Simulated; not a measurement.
# The La atom: HSE06 and PBE0 beside PBE

How do the levels and moments change when part of the exchange is made exact, and what does it cost? PBE is run first for comparison.

Computed with an electronic-structure code (DFT, plane waves (420 eV) with PBE-made PAW files, scalar-relativistic; functionals as named at each step, unless a step says otherwise).

## (1) Starting point

The box measures 14.0 × 14.4 × 14.8 Å; its three sides differ, so that it imposes no cubic symmetry.

As a file:

```xyz
1
Lattice="14.0000 0.0000 0.0000 0.0000 14.4000 0.0000 0.0000 0.0000 14.8000" Properties=species:S:1:pos:R:3 pbc="T T T"
La    7.0000    7.2000    7.4000
```

## (2) PBE single point

The run with PBE.

Contents of input.yaml:

```yaml
crystal:
  lattice:
    - [14.0, 0.0, 0.0]
    - [0.0, 14.4, 0.0]
    - [0.0, 0.0, 14.8]
  atoms:
    - { symbol: La, position: [0.5, 0.5, 0.5], spin: 1.0 }
  symmetry: { detect: false, time_reversal: true }
hamiltonian:
  xc: pbe
  pseudopotentials:
    kind: paw
    paw:
      La: "pseudopotentials/La.paw"
basis:
  ecutwfc: 420
  fft_grid_basis: typed
kpoints:
  mp_grid: { grid: [1, 1, 1], shift: [0, 0, 0] }
magnetization:
  spin_polarized: true
scf:
  occupations: { method: fermi_dirac, width: 0.01 }
```

Command:

```console
> dft run input.yaml --threads 4 --pin off --max-ram 10240MiB --backend cpu --events-out ev --progress --plain --runs-dir out
```

Log, shortened:

```text
Warning: RAYON_NUM_THREADS=4 ignored (pool sized by the plan → 4); use --threads N
[...]
Pseudopotentials: kind: paw
Pseudopotential: La, paw, valence charge 11, recommended cutoff 420 eV (normal), <dir>
Functional definition: PBE
[...]
Crystal: 1 atoms, lattice volume = 2983.680 Å³
Basis set: ecut = 420 eV, 58327 PW (Γ)
Bands: 10, of which v1, the nominal top of the filled ones, is band 6 counted from 1 (5 counted from 0)
Symmetry: 1 space group operations
k-points: 1
[...]
Starting moments: Σ|m| = 1 μB on 1 of 1 site
[...]
SCF iter   1: F=—  HF=-6246.119561 eV  |F-HF|=—  |Δ(HF+E_count)|=         —  Δρ=2.24e-2 (↑2.24e-2 ↓1.62e-3)  dr2=1.79e1  dr2_m=3.56e0  M=3.000 μB ∫|m|=3.000 μB  β_m=0.30  ethr=3.10e-3  ⟨swp⟩=7.0  Hψ=263  notcnv=0
[...]
spin=Collinear: Resta preconditioning applied to the charge; magnetization (m = ρ↑ − ρ↓) channel mixes plain (no charge-response kernel on spin).
[...]
SCF iter  56: F=-6245.857784 eV  HF=-6245.857784 eV  |F-HF|=2.38e-9  |Δ(HF+E_count)|=   1.02e-8  Δρ=1.92e-7 (↑1.92e-7 ↓4.10e-8)  dr2=9.49e-10  dr2_m=2.60e-10  M=1.000 μB ∫|m|=2.110 μB  ethr=1.13e-10  ⟨swp⟩=1.0  Hψ=67  notcnv=0
[...]
iteration 56: the least curvature of the free energy that was read at this close is 0.002 (0.097 in the run's own bands): near zero (its residual is 0.005), and the free energy falls along no way that was tried (none was if the reading's last walks met no value under 0.05)
at 1 of the mixer's solves, the last at iteration 25, it left a direction of its history that read negative out of its fit and stepped the other way along it
SCF converged after 56 iterations
Magnetization: 1.0000 μB (6.0000 up, 5.0000 down)
Absolute magnetization: 2.1435 μB (∫|ρ↑−ρ↓|, with the PAW one-centre terms)
Spin contamination: 0.6151 ħ² per cell (⟨S²⟩ above its minimum at these occupations)
Per-site moments (μB) at R_I (Å): [(0.9997449617429192, 5.775)]
Free energy (F): -6245.857784 eV
[...]
E sigma→0 (E₀):  -6245.857636 eV
Entropy (-TS):   -0.000297 eV (-0.297 meV/atom)
Fermi energy:    -2.866869 eV
[...]
--- Band table (eV) ---
  k-point 0 ↑: bands = ["-37.5546", "-21.2552", "-21.2551", "-21.1212", "-3.3395", "-2.9287", "-2.8051", "-2.7168", "-2.7072", "-2.7072", "-2.6785", "-2.6785", "-2.6704", "-2.3346"]
[...]
```

Wall time 48 s (4 threads of Arm Neoverse V1, shared host); peak memory 1.6 GiB.

## (3) HSE06 single point

The run with HSE06.

input.yaml: that of step 2 with these lines changed.

```diff
@@ -9,3 +9,3 @@
 hamiltonian:
-  xc: pbe
+  xc: hse06
   pseudopotentials:
```

Command:

```console
> dft run input.yaml --threads 4 --pin off --max-ram 10240MiB --backend cpu --events-out ev --progress --plain --runs-dir out
```

Log, shortened:

```text
Warning: RAYON_NUM_THREADS=4 ignored (pool sized by the plan → 4); use --threads N
[...]
[... 2 set-up lines as earlier in the session ...]
Functional definition: HSE06
[...]
Crystal: 1 atoms, lattice volume = 2983.680 Å³
Basis set: ecut = 420 eV, 58327 PW (Γ)
Bands: 10, of which v1, the nominal top of the filled ones, is band 6 counted from 1 (5 counted from 0)
[... 1 set-up line as earlier in the session ...]
k-points: 1
[...]
Starting moments: Σ|m| = 1 μB on 1 of 1 site
[...]
SCF iter   1: F=—  HF=-6246.170054 eV  |F-HF|=—  |Δ(HF+E_count)|=         —  Δρ=3.33e-2 (↑3.33e-2 ↓1.95e-3)  dr2=4.38e1  dr2_m=7.55e0  M=3.000 μB ∫|m|=3.000 μB  β_m=1.00  ethr=1.00e-1  ⟨swp⟩=2.0  Hψ=54  notcnv=0
[...]
this state was not tested for a lower state beside it, because the functional holds exact exchange (a hybrid, or Hartree-Fock), whose exchange loop this test does not read (fock_operator); the stability check (scf.self_checks: high) cannot read this state: a pseudopotential is PAW: the [...]
hybrid SCF converged: 6 outer / 27 inner (+63 warm-up), last move |dexx| = 1.42e-9 eV, tail = 5.15e-8 eV
Magnetization: 1.0000 μB (6.0000 up, 5.0000 down)
Absolute magnetization: 2.1819 μB (∫|ρ↑−ρ↓|, with the PAW one-centre terms)
Spin contamination: 0.6813 ħ² per cell (⟨S²⟩ above its minimum at these occupations)
Per-site moments (μB) at R_I (Å): [(0.9997579699450357, 5.775)]
Free energy (F): -6250.590929 eV
Frozen-core exchange: fock
[...]
E sigma→0 (E₀):  -6250.590929 eV
Fermi energy:    -2.621804 eV
[...]
--- Band table (eV) ---
  k-point 0 ↑: bands = ["-40.4594", "-23.0399", "-23.0399", "-22.7651", "-3.5213", "-3.5161", "-1.8042", "-1.7366"]
[...]
  guard bands above this table: 2 of the run's 10 bands. The solve was not asked for them (output.publish_guard_bands: true or output.eigenvalues: true publishes all)
```

It took 50 s on 4 threads of Arm Neoverse V1, shared host; peak memory 2.7 GiB.

(Continued in part 2 of 2.)
